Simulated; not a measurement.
**NiS2 (3R (MoS2) bulk type): independent-particle optics**

How does NiS2 (3R (MoS2) bulk type) absorb light if electrons and holes don't interact? Plan: optics with PBE on 6×6×6; optics with r2SCAN on 6×6×6.

Program: an electronic-structure code. Level of theory: plane waves, PAW; no local fields, no excitons. These are calculated values, not measurements.

1 further run of the same task is left out (it didn't finish). Runs told in other sessions of the task aren't counted.

## (1) Starting point

It takes space group R3m (No. 160, trigonal). The conventional cell has a = 3.451 Å, b = 3.451 Å, c = 14.752 Å, α = 90.00°, β = 90.00°, γ = 120.00°. Ni (site symmetry 3m) has 6 S at 2.27 Å in its first shell of neighbours. S (site symmetry 3m) is surrounded by 1 S at 2.18 Å and 3 Ni at 2.27 Å.

As a file:

```cif
data_structure
_symmetry_space_group_name_H-M 'P 1'
_symmetry_Int_Tables_number 1
_cell_length_a 5.3056
_cell_length_b 5.3056
_cell_length_c 5.3056
_cell_angle_alpha 37.959
_cell_angle_beta 37.959
_cell_angle_gamma 37.959
_cell_volume 50.72
loop_
_atom_site_label
_atom_site_type_symbol
_atom_site_fract_x
_atom_site_fract_y
_atom_site_fract_z
_atom_site_occupancy
Ni1 Ni 0.99997 0.99997 0.99997 1
S1 S 0.40726 0.40726 0.40726 1
S2 S 0.25944 0.25944 0.25944 1
```

The cell was relaxed beforehand with r2SCAN+rVV10; those runs aren't shown. No spin polarisation is used; should the compound be magnetic, its bands and low-energy spectrum would differ.

## (2) Optics, PBE

The input, input.yaml:

```yaml
crystal:
  lattice:
    - [1.7255317181, 0.996236202, 4.9172995063]
    - [-1.7255317181, 0.996236202, 4.9172995063]
    - [0.0, -1.9924724039, 4.9172995063]
  atoms:
    - { symbol: Ni, position: [-3.1406e-05, -3.1406e-05, -3.1406e-05] }
    - { symbol: S, position: [0.4072587151, 0.4072587151, 0.4072587151] }
    - { symbol: S, position: [0.2594393576, 0.2594393576, 0.2594393576] }
kpoints:
  mp_grid: { grid: [6, 6, 6] }
hamiltonian:
  xc: pbe
scf:
  occupations: { method: fermi_dirac, width: 0.02 }
output:
  optics:
    e_range: [0, 12]
    de: 0.05
    sigma: 0.1
    bands: { spectra_wanted_up_to: 12 }
```

Started as:

```sh
dft run input.yaml --threads 4 --pin off --max-ram 3686MiB --backend cpu --events-out ev --progress --plain --runs-dir out
```

What it wrote:

```text
Warning: RAYON_NUM_THREADS=4 ignored (pool sized by the plan → 4); use --threads N
basis.fft_grid_basis auto: the FFT boxes are laid along the combinations [[1, 0, -1], [0, 1, -1], [0, 0, 1]] of the cell's own vectors, 3.451, 3.451 and 5.306 Å long. The dense box has 24×24×36 points. Along the cell's own vectors, as sized, it would have 36×36×36, 2.25 times as many. Of the 6 symmetry operations that the crystal satisfies within crystal.symmetry.tolerance (time reversal apart; of a slab, those that keep its plane) the dense box along the cell's own vectors carries 6, and the one as laid loses 4 of those. basis.fft_grid_basis: typed keeps the cell's own vectors: state it where this run's energies or levels are differenced outside the engine with another run's, or held beside a run that keeps those vectors.
Engine: dft, aarch64-unknown-linux-gnu
Pseudopotentials: kind: paw
Pseudopotential: Ni, paw, valence charge 18, recommended cutoff 420 eV (normal), Ni.paw
Pseudopotential: S, paw, valence charge 6, recommended cutoff 420 eV (normal), S.paw
Functional definition: PBE
  parameter kappa = 0.804
  parameter beta = 0.06672455060314922
  exchange = pbe_x(kappa = kappa, mu = beta*pi^2/3)
  correlation = pbe_c(beta = beta)
Crystal: 3 atoms, lattice volume = 50.718 Å³
Basis set: ecut = 420 eV, 989 PW (Γ), FFT grids on a1−a3, a2−a3, a3
Bands: 19, of which v1, the nominal top of the filled ones, is band 15 counted from 1 (14 counted from 0)
Symmetry: 6 space group operations
Space group: R3m (ITA 160), of the structure as read, at distance tolerance 3.7e-5 Å
k-points: 32 of 216 (time reversal used)
Non-local potential: Ni, projectors of the file, l = 0: 3, l = 1: 2, l = 2: 3, l = 3: 1
Non-local potential: S, projectors of the file, l = 0: 2, l = 1: 2, l = 2: 2
PAW form: soft (Blöchl's): semilocal exchange-correlation on the pseudo side does not see the compensation charge
PAW one-centre angular grid: Ni, 590 points (default); XC on 64 Gauss nodes
PAW one-centre angular grid: S, 110 points (default); XC on 64 Gauss nodes
Initial density: superposition of atomic densities (neutral atoms: chi_scale 0, normalization atom), corrected by the library's trained network
Initial wavefunctions: pseudopotential atomic-orbital guess
Functional: x = pbe(κ = 0.804, μ = 0.2195149727645171), c = pbe(β = 0.06672455060314922)
SCF iter   1: F=—  HF=-7644.061544 eV  |F-HF|=—  |Δ(HF+E_count)|=         —  Δρ=2.14e-2  dr2=2.06e-1  ethr=1.77e-3  ⟨swp⟩=6.2  Hψ=3233  notcnv=0
preconditioner: auto → LDOS  [metal: Δε(μ)=0.023 eV  Ē_g=8.863 eV  σ=0.020 eV  W_gap=0.29  n_scr=14 (ndim 8)  ℏωp=24.5 eV  f_vac=0.024  D(μ)=2.19/eV (n_scr^D=22)  β→1.0]
SCF iter   2: F=—  HF=-7644.043598 eV  |F-HF|=—  |Δ(HF+E_count)|=   1.79e-2  Δρ=4.90e-3  dr2=2.17e-2  ethr=6.86e-4  ⟨swp⟩=2.0  Hψ=987  notcnv=0
SCF iter   3: F=—  HF=-7644.048070 eV  |F-HF|=—  |Δ(HF+E_count)|=   4.47e-3  Δρ=9.83e-3  dr2=3.45e-2  ethr=7.23e-5  ⟨swp⟩=3.1  Hψ=1196  notcnv=0
SCF iter   4: F=—  HF=-7644.041500 eV  |F-HF|=—  |Δ(HF+E_count)|=   6.57e-3  Δρ=1.21e-3  dr2=3.75e-4  ethr=7.23e-5  ⟨swp⟩=2.3  Hψ=1026  notcnv=0
SCF iter   5: F=—  HF=-7644.041710 eV  |F-HF|=—  |Δ(HF+E_count)|=   2.09e-4  Δρ=3.44e-4  dr2=4.89e-5  ethr=1.25e-6  ⟨swp⟩=2.3  Hψ=926  notcnv=0
SCF iter   6: F=—  HF=-7644.041731 eV  |F-HF|=—  |Δ(HF+E_count)|=   2.17e-5  Δρ=6.63e-5  dr2=1.27e-6  ethr=1.63e-7  ⟨swp⟩=2.3  Hψ=885  notcnv=0
SCF iter   7: F=—  HF=-7644.041739 eV  |F-HF|=—  |Δ(HF+E_count)|=   7.44e-6  Δρ=2.26e-5  dr2=2.85e-7  ethr=4.24e-9  ⟨swp⟩=2.0  Hψ=947  notcnv=0
SCF iter   8: F=—  HF=-7644.041739 eV  |F-HF|=—  |Δ(HF+E_count)|=   1.71e-7  Δρ=4.00e-6  dr2=7.28e-9  ethr=9.50e-10  ⟨swp⟩=2.0  Hψ=902  notcnv=0
SCF iter   9: F=—  HF=-7644.041739 eV  |F-HF|=—  |Δ(HF+E_count)|=   3.31e-9  Δρ=4.31e-7  dr2=1.45e-10  ethr=2.43e-11  ⟨swp⟩=2.0  Hψ=918  notcnv=0
SCF iter  10: F=—  HF=-7644.041739 eV  |F-HF|=—  |Δ(HF+E_count)|=  1.11e-10  Δρ=1.61e-7  dr2=1.93e-11  ethr=1.00e-12  ⟨swp⟩=2.1  Hψ=912  notcnv=0
SCF iter  11: F=-7644.041739 eV  HF=-7644.041739 eV  |F-HF|=1.27e-11  |Δ(HF+E_count)|=  3.64e-12  Δρ=1.36e-7  dr2=6.72e-12  ethr=1.00e-12  ⟨swp⟩=3.0  Hψ=1263  notcnv=0
SCF 1 converged in 11 iterations: F = -7644.041739 eV  dr2 = 6.72e-12
NSCF: frozen V_eff on 32 k-points
Optics k sum: 0 of 32 k-points
[...]
WARN: output.optics: on 1 of the rows wanted, those up to 12.000 eV, the energy-loss function is not bounded in the bands left out, and is left empty along some axis. In full: what the bands over the 31 summed would add to eps1, eps2 and the energy-loss function is held between a lower and an upper bound (8 Lanczos steps). eps1, eps2 and their loss function (loss_summed_bands) are given on every row as the summed bands alone make them. Along an axis, on a row where the two bounds hold the loss function to about 1 % of the greater of itself and 0.5 % of |1/eps|, its cell (loss_completed) is given, with the completed eps1 and eps2 that it is formed of (a cell that is left empty reads nan in the table and null in the record). The two bounds hold it so along every axis on 239 of the 240 rows up to 12.000 eV; on the other 1, the lowest at 0.050 eV, those cells are left empty along some axis; the steps ended with no row wanted left that a further step could bound, as where the summed bands' own error is too great, or, of a sum inside the cells of its k-points, where these part, or are assumed to part, too far in what the bands left out add (a denser output.optics.nscf_kmesh narrows that). The run works to bound the rows up to 12.000 eV and no higher ones: a peak of the loss function over that energy may be left empty with no warning. To have the run work for it, set output.optics.bands.spectra_wanted_up_to to a higher energy. perfect_screening_sum, loss_f_sum_n_eff and, beside carriers, perfect_screening_limit are those of loss_summed_bands: over the bounded function the two sums would run over rows that are not all bounded, and lack what the bands left out lay past the top of the energy grid. Bounded is said of the bands left out alone, which are those that the basis at basis.ecutwfc holds: it says nothing of that cutoff, of the k-point mesh, of what the sum inside its cells errs by (eps2_relative_error), of the factors of all_electron_strengths, nor of how far the SCF is converged. The bands left out are taken at the k-points, and what their mean over the points' cells stands off that by is in neither bound: the run's estimate of it, which the test of a row counts in, is 0.04 % of |eps| at the most among the values given; where the mean stood off by over 0.5 % the points' spread read 0.1 to 3 times that
SCF converged after 11 iterations
Free energy (F): -7644.041739 eV
Harris-Foulkes:  -7644.041739 eV  (|F-HF|=1.27e-11)
Internal energy: -7644.038641 eV  (E = F + TS)
E sigma→0 (E₀):  -7644.040190 eV
Entropy (-TS):   -0.003098 eV (-1.033 meV/atom)
Fermi energy:    9.516439 eV
--- Per-component energies (eV) ---
  E_band       = -432.526757
  E_kinetic    = 497.007025
  E_local      = -5730.741182  (includes V_loc(G=0)·N_el)
  E_nonlocal   = 696.492486
  E_hartree    = 2463.936859
  E_xc         = -278.585152
  E_vxc        = -283.765434  (∫ρ·V_xc dr)
  E_paw        = -2832.642671  (= ΣΔE_a)
  E_vpaw       = -539.393604  (= ΣTr[D̂ρ^β])
  E_aug_tail   = 0.000472  (compensation charges beyond the density's cutoff)
  E_ewald      = -2459.506479
  E_smearing   = -0.003098  (= −TS)
  E_closure    = 0.000000  (closes the sum)
  Σ components = -7644.041739   (vs F -7644.041739, Δ=0.00e0)
--- Band table (eV; the first three rows and the last of 32) ---
  k-point 0: bands = ["-94.3543", "-55.1144", "-54.5972", "-54.5972", "-7.6315", "-2.9804", "1.8203", "4.2951", "4.2951", "5.9711", "5.9711", "7.6057", "9.6111", "9.6111", "9.7131", "9.7131", "11.5403", "12.3132", "16.1473"]
  k-point 1: bands = ["-94.3543", "-55.1143", "-54.5982", "-54.5975", "-7.4029", "-2.8802", "2.0688", "3.7556", "4.4124", "5.7459", "5.8023", "7.4710", "8.5693", "8.8375", "9.1628", "9.7476", "11.8914", "13.5215", "15.7720"]
  k-point 2: bands = ["-94.3542", "-55.1141", "-54.6002", "-54.5980", "-6.8832", "-2.6556", "2.1488", "3.1146", "4.6915", "5.2973", "5.3545", "7.0274", "7.8076", "7.9328", "8.2900", "9.8869", "11.7567", "13.8234", "14.8474"]
  k-point 31: bands = ["-94.3543", "-55.1144", "-54.5972", "-54.5972", "-7.3833", "-3.9652", "3.9693", "4.2386", "4.2386", "6.0281", "6.0281", "7.8970", "8.6027", "9.5314", "9.5314", "9.9345", "9.9345", "12.0125", "15.8955"]
```

It took 47 s on 4 threads of Arm Neoverse V1, shared host; peak memory 0.73 GiB.

optics.tsv begins:

```
# eps2_relative_error = 0.0013
# drude_weight_relative_error = 0.0134
# drude_damping_ev = 0e0
# drude_plasma_energy_squared_ev2(xx yy zz xy xz yz) = 5.820438 5.820438 6.501670 -0.000000 -0.000000 0.000000
# drude_plasma_energy_ev(xx yy zz) = 2.412558 2.412558 2.549837
# f_sum_n_eff(xx yy zz) = 13.914629 13.914629 14.038064 of n_electrons = 30.000000
# n_bands = 31
# n_bands_set_by = photon_energy
# valid_up_to_ev = 15.128650
```

The dielectric function from optics.tsv (yy equals xx), one row in 6 (narrow peaks fall between the rows):

```csv
E (eV),ε₂ xx,ε₂ zz,ε₁ xx,ε₁ zz
0.05,44.49,23.23,-2223.60,-2519.60
0.35,29.38,36.94,-25.69,-54.07
0.65,24.59,13.18,3.21,-10.06
0.95,15.27,7.18,3.31,-1.65
1.25,14.29,6.65,7.69,2.70
1.55,14.82,6.35,8.48,2.26
1.85,16.76,4.93,8.76,4.10
2.15,24.75,4.68,4.84,4.42
2.45,13.25,3.74,-11.81,3.38
2.75,4.53,3.00,-5.01,5.30
3.05,2.16,2.76,-0.92,5.53
3.35,1.92,2.74,2.77,6.45
3.65,4.49,3.07,7.61,7.43
3.95,10.33,3.73,4.10,7.22
4.25,7.05,2.79,-1.90,6.90
4.55,3.88,2.52,-0.10,8.98
4.85,3.04,2.36,1.88,11.96
5.15,3.92,8.04,3.48,18.17
5.45,6.64,21.02,3.28,11.27
5.75,5.15,19.13,0.12,-0.78
6.05,2.95,10.25,1.59,-1.57
6.35,5.07,8.87,4.55,-0.26
6.65,6.07,8.09,1.58,0.48
6.95,5.03,8.51,0.39,0.97
7.25,3.74,9.39,0.57,-0.17
7.55,3.29,8.46,1.31,-2.93
7.85,3.30,5.54,2.08,-1.99
8.15,3.76,6.13,2.41,-1.22
8.45,3.46,4.60,3.13,-1.69
8.75,6.59,4.94,4.03,-0.11
9.05,8.20,5.36,1.84,-1.19
9.35,7.15,5.09,-1.69,-1.45
9.65,4.75,4.46,-1.67,-1.26
9.95,3.78,5.07,-1.03,-1.46
10.25,3.39,4.31,-0.39,-1.75
10.55,3.37,3.91,0.21,-1.97
10.85,3.96,3.74,0.75,-1.47
11.15,5.55,4.03,0.03,-2.40
11.45,4.15,2.66,-1.51,-2.51
11.75,4.14,2.51,-0.94,-1.70
```

Tallest peaks of ε₂ (mean of the periodic axes): 52.7 at 0.10 eV, 20.8 at 0.65 eV, 19.1 at 2.20 eV. The bands are partly filled, so the low end hangs on the mesh and the damping.

(Part 1 of 2 ends here.)
